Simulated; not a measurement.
# Cu2SnO: what a guessed cell relaxes into, part 2 of 2

Aim: relax a trial structure of Cu2SnO and see where it ends.

DFT PBE, scalar-relativistic, plane waves, PAW.

## (4) Coarse relaxation, continued

The end of the coarse run is made exact in the group found at a tolerance of 0.06 Å and reduced to its primitive cell. The moments had died out, so spin is switched off.

The input, input.yaml:

```yaml
crystal:
  lattice:
    - [3.1624948892, 0.0, 0.0]
    - [-1.5812474446, 2.7388009134, 0.0]
    - [0.0, 0.0, 6.6597148112]
  atoms:
    - { symbol: Cu, position: [0.6666666667, 0.3333333333, 0.3143965691] }
    - { symbol: Cu, position: [0.6666666667, 0.3333333333, 0.6856034309] }
    - { symbol: Sn, position: [0.0, 0.0, 0.0] }
    - { symbol: O, position: [0.0, 0.0, 0.5] }
basis:
  ecutwfc: 420
kpoints:
  mp_grid: { grid: [6, 6, 4] }
hamiltonian:
  xc: pbe
scf:
  occupations: { method: gaussian, width: 0.1 }
  lower_state_search: "off"
output:
  forces: true
  stress: true
  eigenvalues: true
relax:
  adjacent_minimum: "off"
  f_tol: 0.04
  max_steps: 70
  cell: { stress_tol: 0.4 }
```

Launch:

```console
$ dft run input.yaml --threads 1 --pin off --max-ram 2560MiB --backend cpu --events-out ev --progress --plain --runs-dir out
```

Output, cut to the lines that bear on the results:

```text
[...]
relax step   3: F+E_penalty+E_count = -19839.69015519 eV  Δ(F+E_penalty+E_count) = +8.644e-4 eV  max|allowed force component| = 3.346e-2 eV/Å  Δτ_max = 0.0000 Å  P = +0.229 GPa  Ω = 57.224 Å³  stress off target by 2.64e-1 GPa  SCF on the basis re-selected at this cell (its energy is not [...]
SCF converged after 6 iterations
Free energy (F): -19839.690155 eV
[...]
E sigma→0 (E₀):  -19839.687198 eV
Entropy (-TS):   -0.005915 eV (-1.479 meV/atom)
Fermi energy:    12.796540 eV
[...]
--- Forces (eV/Å), atoms counted from 1 ---
  atom   1  Cu     0.00000000     0.00000000    -0.03345810
  atom   2  Cu     0.00000000     0.00000000     0.03345810
  atom   3  Sn     0.00000000     0.00000000    -0.00000000
  atom   4  O      0.00000000    -0.00000000    -0.00000000
[...]
--- Stress (GPa, compression-positive) ---
        0.263809       0.000000       0.000000
        0.000000       0.263809      -0.000000
        0.000000      -0.000000       0.158037
  P = ⅓ Tr σ = 0.2286 GPa (2.286 kbar)
--- Band table (eV; the first three rows and the last of 21) ---
[...]
--- Relaxed structure (2 steps of the walk, 2 accepted, 1 SCFs on fresh bases) ---
  F+E_penalty+E_count = -19839.69015519 eV   max|allowed force component| = 3.346e-2 eV/Å   (the final SCF, on the basis selected at the relaxed cell)
  cell:  # Å, volume = 57.2236 Å³
    - [3.158862776996945, 0.0, 0.0]
    - [-1.5794313884984725, 2.735655411948412, 0.0]
    - [0.0, 0.0, 6.62190309328799]
  atoms:
    - { symbol: Cu, position: [0.6666666666666666, 0.33333333333333337, 0.3129829477031114] }
    - { symbol: Cu, position: [0.6666666666666666, 0.33333333333333337, 0.6870170522968888] }
    - { symbol: Sn, position: [-2.7755575615628914e-17, 4.922413142476194e-34, 0.0] }
    - { symbol: O, position: [-2.7755575615628914e-17, 3.0472081358185963e-34, 0.5000000000000001] }
```

Wall time 6 s (1 thread of Intel Xeon 6975P-C (Granite Rapids), shared host); peak memory 0.41 GiB.

## (5) Final relaxation

The end of the coarse run is made exact in the group found at a tolerance of 0.06 Å and reduced to its primitive cell.

The input, input.yaml:

```yaml
crystal:
  lattice:
    - [3.158862777, 0.0, 0.0]
    - [-1.5794313885, 2.7356554119, 0.0]
    - [0.0, 0.0, 6.6219030933]
  atoms:
    - { symbol: Cu, position: [0.6666666667, 0.3333333333, 0.3129829477] }
    - { symbol: Cu, position: [0.6666666667, 0.3333333333, 0.6870170523] }
    - { symbol: Sn, position: [0.0, 0.0, 0.0] }
    - { symbol: O, position: [0.0, 0.0, 0.5] }
basis:
  ecutwfc: 420
kpoints:
  mp_grid: { grid: [18, 18, 8] }
hamiltonian:
  xc: pbe
scf:
  occupations: { method: gaussian, width: 0.1 }
output:
  forces: true
  stress: true
  eigenvalues: true
  write_density: true
  write_potential: true
  elf: true
  volumetric_format: npy
relax:
  adjacent_minimum: "off"
  f_tol: 0.01
  max_steps: 80
  cell: { stress_tol: 0.05 }
```

Launch:

```console
$ dft run input.yaml --threads 1 --pin off --max-ram 2560MiB --backend cpu --events-out ev --progress --plain --runs-dir out
```

Output:

```text
Warning: RAYON_NUM_THREADS=1 ignored (pool sized by the plan → 1); use --threads N
[... 10 set-up lines as earlier in the session ...]
Crystal: 4 atoms, lattice volume = 57.224 Å³
Basis set: ecut = 420 eV, 1115 PW (Γ), exchange–correlation on 48×48×90 points (8 copies of the dense FFT grid, shifted against one another)
Bands: 35, of which v1, the nominal top of the filled ones, is band 29 counted from 1 (28 counted from 0)
[... 2 set-up lines as earlier in the session ...]
k-points: 185 of 2592 (time reversal used)
[... 7 set-up lines as earlier in the session ...]
Initial density: superposition of atomic densities (neutral atoms: chi_scale 0, normalization atom), corrected by the library's trained network
[... 2 set-up lines as earlier in the session ...]
SCF iter   1: F=—  HF=-19839.659039 eV  |F-HF|=—  |Δ(HF+E_count)|=         —  Δρ=1.01e-2  dr2=3.85e-2  ethr=1.77e-3  ⟨swp⟩=5.5  Hψ=23868  notcnv=0  defer=21
preconditioner: auto → Kerker (q_TF=auto, 2.734 Å⁻¹)  [metal: Δε(μ)=0.010 eV  Ē_g=13.167 eV  σ=0.100 eV  W_gap=0.06  n_scr=22 (ndim 8)  ℏωp=31.8 eV  f_vac=0.005  D(μ)=1.16/eV (n_scr^D=4)]
SCF iter   2: F=—  HF=-19839.653964 eV  |F-HF|=—  |Δ(HF+E_count)|=   5.07e-3  Δρ=4.17e-3  dr2=8.21e-3  ethr=6.63e-5  ⟨swp⟩=1.9  Hψ=9380  notcnv=0  defer=29
SCF iter   3: F=—  HF=-19839.652507 eV  |F-HF|=—  |Δ(HF+E_count)|=   1.46e-3  Δρ=1.96e-3  dr2=3.73e-3  ethr=1.42e-5  ⟨swp⟩=2.1  Hψ=9026  notcnv=0  defer=29
SCF iter   4: F=—  HF=-19839.652066 eV  |F-HF|=—  |Δ(HF+E_count)|=   4.41e-4  Δρ=5.13e-4  dr2=5.52e-4  ethr=6.44e-6  ⟨swp⟩=1.0  Hψ=6206  notcnv=0  defer=29
SCF iter   5: F=—  HF=-19839.652001 eV  |F-HF|=—  |Δ(HF+E_count)|=   6.47e-5  Δρ=2.25e-4  dr2=3.08e-5  ethr=9.51e-7  ⟨swp⟩=2.1  Hψ=7642  notcnv=0  defer=29
SCF iter   6: F=—  HF=-19839.652004 eV  |F-HF|=—  |Δ(HF+E_count)|=   2.34e-6  Δρ=7.05e-5  dr2=9.18e-6  ethr=5.31e-8  ⟨swp⟩=2.0  Hψ=8787  notcnv=0  defer=29
SCF iter   7: F=—  HF=-19839.652003 eV  |F-HF|=—  |Δ(HF+E_count)|=   6.76e-7  Δρ=2.72e-5  dr2=8.10e-7  ethr=1.58e-8  ⟨swp⟩=2.2  Hψ=7862  notcnv=0  defer=29
SCF iter   8: F=-19839.652003 eV  HF=-19839.652003 eV  |F-HF|=1.82e-8  |Δ(HF+E_count)|=   1.39e-7  Δρ=1.09e-5  dr2=9.10e-8  ethr=1.72e-10  ⟨swp⟩=10.7  Hψ=46535  notcnv=0
SCF 1 converged in 8 iterations: F = -19839.652003 eV  dr2 = 9.10e-8
relax step   1: F+E_penalty+E_count = -19839.65200304 eV  Δ(F+E_penalty+E_count) = +0.000e0 eV  max|allowed force component| = 5.238e-2 eV/Å  Δτ_max = 0.0000 Å  P = +0.429 GPa  Ω = 57.224 Å³  (8 SCF iters, dr2 threshold 1.00e-7 eV, accepted)
Crystal: 4 atoms, lattice volume = 57.404 Å³
Initial density: handed on by an earlier stage of this run
Initial wavefunctions: those handed on with the density
iter 1 solved again at ethr=7.30e-7 eV; its pass at ethr=3.10e-3 eV (dr2=4.23e-4 eV) is discarded
SCF iter   1: F=—  HF=-19839.652272 eV  |F-HF|=—  |Δ(HF+E_count)|=         —  Δρ=6.97e-4  dr2=4.09e-4  ethr=7.30e-7  ⟨swp⟩=2.1  Hψ=28188  notcnv=0
preconditioner: auto → Kerker (q_TF=auto, 2.733 Å⁻¹)  [metal: Δε(μ)=0.009 eV  Ē_g=13.122 eV  σ=0.100 eV  W_gap=0.05  n_scr=22 (ndim 8)  ℏωp=31.8 eV  f_vac=0.006  D(μ)=1.20/eV (n_scr^D=4)]
SCF iter   2: F=—  HF=-19839.652239 eV  |F-HF|=—  |Δ(HF+E_count)|=   3.27e-5  Δρ=2.00e-4  dr2=1.09e-4  ethr=7.05e-7  ⟨swp⟩=1.0  Hψ=6475  notcnv=0
SCF iter   3: F=—  HF=-19839.652229 eV  |F-HF|=—  |Δ(HF+E_count)|=   9.95e-6  Δρ=1.58e-4  dr2=5.74e-5  ethr=1.88e-7  ⟨swp⟩=2.0  Hψ=8553  notcnv=0
SCF iter   4: F=—  HF=-19839.652223 eV  |F-HF|=—  |Δ(HF+E_count)|=   6.50e-6  Δρ=7.73e-5  dr2=8.20e-6  ethr=9.89e-8  ⟨swp⟩=1.0  Hψ=6475  notcnv=0
SCF iter   5: F=—  HF=-19839.652221 eV  |F-HF|=—  |Δ(HF+E_count)|=   1.78e-6  Δρ=2.24e-5  dr2=4.81e-7  ethr=1.41e-8  ⟨swp⟩=1.7  Hψ=7191  notcnv=0
SCF iter   6: F=-19839.652221 eV  HF=-19839.652221 eV  |F-HF|=8.85e-8  |Δ(HF+E_count)|=   1.01e-7  Δρ=9.07e-6  dr2=9.82e-8  ethr=6.90e-10  ⟨swp⟩=9.6  Hψ=44734  notcnv=0
SCF 2 converged in 6 iterations: F = -19839.652221 eV  dr2 = 9.82e-8
relax step   2: F+E_penalty+E_count = -19839.65222093 eV  Δ(F+E_penalty+E_count) = -2.179e-4 eV  max|allowed force component| = 3.469e-2 eV/Å  Δτ_max = 0.0016 Å  P = +0.108 GPa  Ω = 57.404 Å³  energy of the carried Pulay correction = -3.458e-4 eV  (6 SCF iters, dr2 threshold 4.00e-7 eV, accepted)
Crystal: 4 atoms, lattice volume = 57.448 Å³
Basis set: ecut = 420 eV, 1127 PW (Γ), exchange–correlation on 48×48×90 points (8 copies of the dense FFT grid, shifted against one another)
iter 1 solved again at ethr=7.84e-8 eV; its pass at ethr=3.10e-3 eV (dr2=4.55e-5 eV) is discarded
SCF iter   1: F=—  HF=-19839.652303 eV  |F-HF|=—  |Δ(HF+E_count)|=         —  Δρ=3.92e-4  dr2=4.79e-5  ethr=7.84e-8  ⟨swp⟩=2.9  Hψ=29114  notcnv=0
preconditioner: auto → Kerker (q_TF=auto, 2.733 Å⁻¹)  [metal: Δε(μ)=0.004 eV  Ē_g=13.120 eV  σ=0.100 eV  W_gap=0.02  n_scr=22 (ndim 8)  ℏωp=31.8 eV  f_vac=0.006  D(μ)=1.19/eV (n_scr^D=4)]
SCF iter   2: F=—  HF=-19839.652302 eV  |F-HF|=—  |Δ(HF+E_count)|=   9.97e-7  Δρ=1.84e-4  dr2=9.36e-6  ethr=7.84e-8  ⟨swp⟩=2.5  Hψ=8852  notcnv=0
SCF iter   3: F=—  HF=-19839.652302 eV  |F-HF|=—  |Δ(HF+E_count)|=   5.49e-7  Δρ=7.82e-5  dr2=3.16e-6  ethr=1.61e-8  ⟨swp⟩=2.2  Hψ=11239  notcnv=0
SCF iter   4: F=—  HF=-19839.652301 eV  |F-HF|=—  |Δ(HF+E_count)|=   2.96e-7  Δρ=1.85e-5  dr2=2.05e-7  ethr=5.44e-9  ⟨swp⟩=2.5  Hψ=10809  notcnv=0
iter 5 did not close the SCF: its close was put off for the readings that it lacked (scf_convergence_deferred on its scf_iter line)
SCF iter   5: F=-19839.652301 eV  HF=-19839.652301 eV  |F-HF|=7.68e-9  |Δ(HF+E_count)|=   6.38e-9  Δρ=5.37e-6  dr2=2.02e-8  ethr=3.53e-10  ⟨swp⟩=2.3  Hψ=8791  notcnv=0
SCF iter   6: F=-19839.652301 eV  HF=-19839.652301 eV  |F-HF|=9.50e-10  |Δ(HF+E_count)|=  6.66e-10  Δρ=1.28e-6  dr2=1.32e-9  ethr=3.49e-11  ⟨swp⟩=5.9  Hψ=37278  notcnv=0
SCF 3 converged in 6 iterations: F = -19839.652301 eV  dr2 = 1.32e-9
relax step   3: F+E_penalty+E_count = -19839.65230145 eV  Δ(F+E_penalty+E_count) = -8.052e-5 eV  max|allowed force component| = 6.264e-3 eV/Å  Δτ_max = 0.0032 Å  P = +0.014 GPa  Ω = 57.448 Å³  energy of the carried Pulay correction = -4.290e-4 eV  (6 SCF iters, dr2 threshold 7.52e-8 eV, accepted)
Initial wavefunctions: pseudopotential atomic-orbital guess (no wavefunctions were taken with the density)
iter 1 solved again at ethr=6.66e-8 eV; its pass at ethr=3.10e-3 eV (dr2=3.86e-5 eV) is discarded
SCF iter   1: F=—  HF=-19839.652498 eV  |F-HF|=—  |Δ(HF+E_count)|=         —  Δρ=2.61e-4  dr2=8.81e-7  ethr=6.66e-8  ⟨swp⟩=4.1  Hψ=42391  notcnv=0
preconditioner: auto → Kerker (q_TF=auto, 2.733 Å⁻¹)  [metal: Δε(μ)=0.003 eV  Ē_g=13.121 eV  σ=0.100 eV  W_gap=0.02  n_scr=22 (ndim 8)  ℏωp=31.8 eV  f_vac=0.006  D(μ)=1.19/eV (n_scr^D=4)]
SCF iter   2: F=—  HF=-19839.652692 eV  |F-HF|=—  |Δ(HF+E_count)|=   1.94e-4  Δρ=1.32e-4  dr2=2.24e-7  ethr=1.52e-9  ⟨swp⟩=1.9  Hψ=7493  notcnv=0
SCF iter   3: F=—  HF=-19839.652757 eV  |F-HF|=—  |Δ(HF+E_count)|=   6.45e-5  Δρ=2.80e-6  dr2=1.01e-9  ethr=3.86e-10  ⟨swp⟩=1.9  Hψ=6839  notcnv=0
SCF iter   4: F=—  HF=-19839.652757 eV  |F-HF|=—  |Δ(HF+E_count)|=   2.18e-8  Δρ=5.59e-7  dr2=2.62e-10  ethr=1.75e-12  ⟨swp⟩=2.0  Hψ=9554  notcnv=0
SCF iter   5: F=—  HF=-19839.652757 eV  |F-HF|=—  |Δ(HF+E_count)|=  4.00e-11  Δρ=2.70e-7  dr2=4.11e-11  ethr=1.00e-12  ⟨swp⟩=1.0  Hψ=6525  notcnv=0
SCF iter   6: F=-19839.652757 eV  HF=-19839.652757 eV  |F-HF|=2.18e-11  |Δ(HF+E_count)|=  1.09e-11  Δρ=1.22e-7  dr2=1.39e-11  ethr=1.00e-12  ⟨swp⟩=6.0  Hψ=28382  notcnv=0
SCF 4 converged in 6 iterations: F = -19839.652757 eV  dr2 = 1.39e-11
relax step   4: F+E_penalty+E_count = -19839.65275662 eV  Δ(F+E_penalty+E_count) = -4.552e-4 eV  max|allowed force component| = 6.294e-3 eV/Å  Δτ_max = 0.0000 Å  P = +0.022 GPa  Ω = 57.448 Å³  stress off target by 3.42e-2 GPa  SCF on the basis re-selected at this cell (its energy is not comparable with the rows above)  (6 SCF iters)
basis re-selected at this cell: Δ(F+E_penalty+E_count) = -4.552e-4 eV, ΔP = +0.007 GPa vs the last step (what re-selecting the basis moved, of the pressure what is left beyond the Pulay correction that the steps carried, after the strain that the cell walked since its last selection, with what the two solves' SCF thresholds leave and, on support functions, any second-order correction that the steps lacked; it is no measure of the basis error at this ecutwfc). This SCF's stress stands 3.42e-2 GPa from its target on what of the cell is left free (relax.cell.stress_tol is 5.00e-2 GPa) and its largest allowed force component is 6.29e-3 eV/Å (relax.f_tol is 1.00e-2 eV/Å): within both
SCF converged after 6 iterations
Free energy (F): -19839.652757 eV
Harris-Foulkes:  -19839.652757 eV  (|F-HF|=2.18e-11)
Internal energy: -19839.646790 eV  (E = F + TS)
E sigma→0 (E₀):  -19839.649773 eV
Entropy (-TS):   -0.005967 eV (-1.492 meV/atom)
Fermi energy:    12.769537 eV
--- Per-component energies (eV) ---
  E_band       = -879.018998
  E_kinetic    = 957.941256
  E_local      = -10663.562216  (includes V_loc(G=0)·N_el)
  E_nonlocal   = 812.128743
  E_hartree    = 4875.114163
  E_xc         = -632.214833
  E_vxc        = -417.050540  (∫ρ·V_xc dr)
  E_paw        = -7633.063463  (= ΣΔE_a)
  E_vpaw       = -1318.707804  (= ΣTr[D̂ρ^β])
  E_aug_tail   = 0.002907  (compensation charges beyond the density's cutoff)
  E_ewald      = -7555.993347
  E_smearing   = -0.005967  (= −TS)
  E_closure    = 0.000000  (closes the sum)
  Σ components = -19839.652757   (vs F -19839.652757, Δ=0.00e0)
--- Forces (eV/Å), atoms counted from 1 ---
  atom   1  Cu     0.00000000     0.00000000    -0.00629428
  atom   2  Cu    -0.00000000     0.00000000     0.00629428
  atom   3  Sn     0.00000000     0.00000000    -0.00000000
  atom   4  O      0.00000000     0.00000000    -0.00000000
  max |Σ_I F_I| component: 1.85e-16 eV/Å
--- Stress (GPa, compression-positive) ---
        0.015200       0.000000       0.000000
        0.000000       0.015200       0.000000
        0.000000       0.000000       0.034181
  P = ⅓ Tr σ = 0.0215 GPa (0.215 kbar)
--- Band table (eV; the first three rows and the last of 185) ---
  k-point 0: bands = ["-99.2579", "-99.2543", "-56.8141", "-56.7740", "-56.5753", "-56.5753", "-56.5718", "-56.5718", "-8.9028", "-8.9028", "-8.8665", "-8.7056", "-8.7056", "-5.1483", "1.7856", "6.0857", "9.0837", "9.0837", "9.7319", "9.9968", "10.4063", "10.4063", "10.6290", "10.6290", "10.8643", "10.8643", "12.0698", "12.5816", "12.5816", "13.2837", "20.5591", "21.1038", "21.1038", "22.0383", "23.9921"]
  k-point 1: bands = ["-99.2579", "-99.2543", "-56.8141", "-56.7740", "-56.5753", "-56.5753", "-56.5718", "-56.5718", "-8.9028", "-8.9028", "-8.8663", "-8.7056", "-8.7056", "-5.1478", "1.7613", "6.2104", "9.0840", "9.0840", "9.6456", "9.8672", "10.4132", "10.4132", "10.6253", "10.6253", "10.8597", "10.8597", "11.9295", "12.5820", "12.5820", "13.6621", "19.8524", "21.1084", "21.1084", "22.7804", "24.0150"]
  k-point 2: bands = ["-99.2579", "-99.2543", "-56.8141", "-56.7741", "-56.5753", "-56.5753", "-56.5718", "-56.5718", "-8.9028", "-8.9028", "-8.8659", "-8.7056", "-8.7056", "-5.1465", "1.7048", "6.5634", "9.0848", "9.0848", "9.1557", "9.8087", "10.4315", "10.4315", "10.6146", "10.6146", "10.8487", "10.8487", "11.7686", "12.5830", "12.5830", "14.4390", "18.7686", "21.1192", "21.1192", "23.7319", "24.2910"]
  k-point 184: bands = ["-99.2575", "-99.2541", "-56.8134", "-56.7735", "-56.5791", "-56.5790", "-56.5755", "-56.5754", "-8.8063", "-8.8015", "-8.7997", "-8.7897", "-8.6943", "-4.5407", "6.8718", "7.8258", "7.8350", "8.9125", "8.9586", "9.0630", "9.6997", "10.4033", "10.4726", "10.7920", "11.0754", "11.4482", "11.4908", "11.5111", "12.0118", "12.3740", "14.6142", "15.9505", "17.6054", "19.3290", "20.0690"]
--- Relaxed structure (3 steps of the walk, 3 accepted, 1 SCFs on fresh bases) ---
  F+E_penalty+E_count = -19839.65275662 eV   max|allowed force component| = 6.294e-3 eV/Å   (the final SCF, on the basis selected at the relaxed cell)
  cell:  # Å, volume = 57.4480 Å³
    - [3.1692825580597868, 1.1568280876856173e-18, -1.3156236609510233e-35]
    - [-1.5846412790298934, 2.744679207050705, -1.6209151939314308e-35]
    - [-2.757933156699308e-35, -5.515866313398616e-35, 6.604234762546841]
  atoms:
    - { symbol: Cu, position: [0.6666666666666666, 0.3333333333333333, 0.31225794238006854] }
    - { symbol: Cu, position: [0.6666666666666666, 0.3333333333333333, 0.6877420576199313] }
    - { symbol: Sn, position: [-2.7755575615628914e-17, -2.7427073023526184e-34, -1.6372969480367257e-20] }
    - { symbol: O, position: [-2.7755575615628914e-17, -1.4226877450706095e-34, 0.5] }
```

Run time: 65 s. Hardware: 1 thread of Intel Xeon 6975P-C (Granite Rapids), shared host; peak memory 0.63 GiB.

Relaxation path:

| step | E - E(step 1) (eV/cell) | largest force component (eV/Å) | pressure (GPa) | volume (Å³) |
| --- | --- | --- | --- | --- |
| 1 | 0.0000 | 0.0524 | 0.43 | 57.22 |
| 2 | -0.0002 | 0.0347 | 0.11 | 57.40 |
| 3 | -0.0003 | 0.0063 | 0.01 | 57.45 |
| 4 | -0.0008 | 0.0063 | 0.02 | 57.45 |

Step 1 is the start. Step 4 repeats the geometry before it on a plane-wave basis chosen anew for that cell, so its energy need not be comparable with the rows above.

|  | before | after | change |
| --- | --- | --- | --- |
| a (Å) | 3.159 | 3.169 | +0.3 % |
| b (Å) | 3.159 | 3.169 | +0.3 % |
| c (Å) | 6.622 | 6.604 | -0.3 % |
| volume (Å³/atom) | 14.31 | 14.36 | +0.4 % |
| shortest distance (Å) | 2.204 | 2.210 | +0.3 % |
| space group (0.01 Å) | P-6m2 | P-6m2 | same |

The run keeps the 12 symmetry operations of the start, so it could not have lowered the symmetry.

Density in a lattice plane of the grid's cell (edges 3.17 and 6.60 Å, at 1.000 of the third edge), which holds Sn and O.

Ten even steps from ' ' (0.11 e/Å³) to '@' (16.62 e/Å³):
```
++==..              ..==
....                  ..
                        
                        
                        
                        
                        
                        
::::..              ..::
==--..              ..--
::::..              ..::
                        
                        
                        
                        
                        
                        
....                  ..
++==..              ..==
@@##::              ::##
```
Columns run along the first of these edges and rows up along the second, over one cell in 12 and 20 even steps from the bottom left corner. Atoms in the plane (fractional): Sn at (1.00, 1.00), O at (1.00, 0.50).

ELF in the same plane.

Values, 12 rows by 6 columns:
```
0.11 0.27 0.32 0.31 0.32 0.27
0.33 0.34 0.32 0.25 0.32 0.34
0.19 0.19 0.16 0.17 0.16 0.19
0.29 0.18 0.11 0.16 0.11 0.18
0.78 0.73 0.17 0.09 0.17 0.73
0.26 0.80 0.39 0.08 0.39 0.80
0.78 0.73 0.17 0.09 0.17 0.73
0.29 0.18 0.11 0.16 0.11 0.18
0.19 0.19 0.16 0.17 0.16 0.19
0.33 0.34 0.32 0.25 0.32 0.34
0.11 0.27 0.32 0.31 0.32 0.27
0.00 0.10 0.30 0.30 0.30 0.10
```
Columns run along the first of these edges and rows up along the second, over one cell in 6 and 12 even steps from the bottom left corner. Atoms in the plane (fractional): Sn at (1.00, 1.00), O at (1.00, 0.50).

Both are smooth fields of the valence electrons: close to the nuclei they are not physical.

The highest ELF values outside the cores: 0.83 in the shell around O, 0.6 Å from O.

## (6) Changing settings: n_extra_bands 16

The input, input.yaml:

```yaml
crystal:
  lattice:
    - [3.1692825581, 0.0, 0.0]
    - [-1.584641279, 2.7446792071, 0.0]
    - [0.0, 0.0, 6.6042347625]
  atoms:
    - { symbol: Cu, position: [0.6666666667, 0.3333333333, 0.3122579424] }
    - { symbol: Cu, position: [0.6666666667, 0.3333333333, 0.6877420576] }
    - { symbol: Sn, position: [0.0, 0.0, 0.0] }
    - { symbol: O, position: [0.0, 0.0, 0.5] }
basis:
  ecutwfc: 420
kpoints:
  mp_grid: { grid: [18, 18, 8] }
hamiltonian:
  xc: pbe
scf:
  occupations: { method: gaussian, width: 0.1 }
  n_extra_bands: 16
output:
  forces: true
  eigenvalues: true
  stress: true
```

Launch:

```console
$ dft run input.yaml --threads 1 --pin off --max-ram 2560MiB --backend cpu --events-out ev --progress --plain --runs-dir out
```

Output, cut to the lines that bear on the results:

```text
Warning: RAYON_NUM_THREADS=1 ignored (pool sized by the plan → 1); use --threads N
scf.n_extra_bands = 16 over 29 filled bands (N_el = 58.0): the run solves 45 bands
[...]
[... 5 set-up lines as earlier in the session ...]
[...]
Crystal: 4 atoms, lattice volume = 57.448 Å³
Basis set: ecut = 420 eV, 1127 PW (Γ), exchange–correlation on 48×48×90 points (8 copies of the dense FFT grid, shifted against one another)
Bands: 45, of which v1, the nominal top of the filled ones, is band 29 counted from 1 (28 counted from 0)
[... 2 set-up lines as earlier in the session ...]
[...]
SCF iter   1: F=—  HF=-19839.659280 eV  |F-HF|=—  |Δ(HF+E_count)|=         —  Δρ=9.96e-3  dr2=3.64e-2  ethr=1.77e-3  ⟨swp⟩=5.3  Hψ=32402  notcnv=0  defer=1067
[...]
SCF iter   8: F=-19839.652757 eV  HF=-19839.652757 eV  |F-HF|=2.39e-9  |Δ(HF+E_count)|=   1.23e-7  Δρ=9.89e-6  dr2=7.43e-8  ethr=1.72e-10  ⟨swp⟩=10.5  Hψ=48572  notcnv=0
[...]
SCF converged after 8 iterations
Free energy (F): -19839.652757 eV
[...]
E sigma→0 (E₀):  -19839.649773 eV
Entropy (-TS):   -0.005967 eV (-1.492 meV/atom)
Fermi energy:    12.769552 eV
[...]
--- Forces (eV/Å), atoms counted from 1 ---
  atom   1  Cu    -0.00000000     0.00000000    -0.00622485
  atom   2  Cu    -0.00000000     0.00000000     0.00622485
  atom   3  Sn    -0.00000000     0.00000000     0.00000000
  atom   4  O      0.00000000     0.00000000     0.00000000
[...]
--- Stress (GPa, compression-positive) ---
        0.015278       0.000000       0.000000
        0.000000       0.015278       0.000000
        0.000000       0.000000       0.034311
  P = ⅓ Tr σ = 0.0216 GPa (0.216 kbar)
--- Band table (eV; the first three rows and the last of 185) ---
[...]
```

Run time: 17 s. Hardware: 1 thread of Intel Xeon 6975P-C (Granite Rapids), shared host; peak memory 0.66 GiB.

```csv
run,ending,energy change,pressure (GPa),gap (eV),force (eV/Å),cycles,time
step 5,converged,0,0.0,0.00,0.01,-,65 s
variant,converged,0.0 meV/atom,0.0,0.00,0.01,8,17 s
```

With the changed band count the energy agrees within 0.5 meV/atom.

## (7) Summary of results

The summary covers parts 1 to 2. Changes of volume or cell count from the first structure of part 1.

| quantity | value |
| --- | --- |
| symmetry at the end (tolerance 0.05 Å) | space group P-6m2 (No. 187) |
| conventional cell | a = 3.169 Å, b = 3.169 Å, c = 6.604 Å, α = 90.00°, β = 90.00°, γ = 120.00° |
| volume | 14.36 Å³/atom |
| energy over the elements (uncorrected; H, N, O, F and Cl as molecules), grey Sn | -0.03 eV/atom |
| gap on the mesh | none (metal) |

**Reading.** The space group P-6m2 (No. 187) is kept, and the volume per atom shrinks by 0.6 % from the first guess. The formation energy of this structure is too near zero to say whether it is bound against the elements. No finished test with a distortion of lower symmetry is shown, so the end may be a saddle point. Some metallic runs here have no spin polarisation while others do, so their energies compare only roughly. Other magnetic orders were not searched.
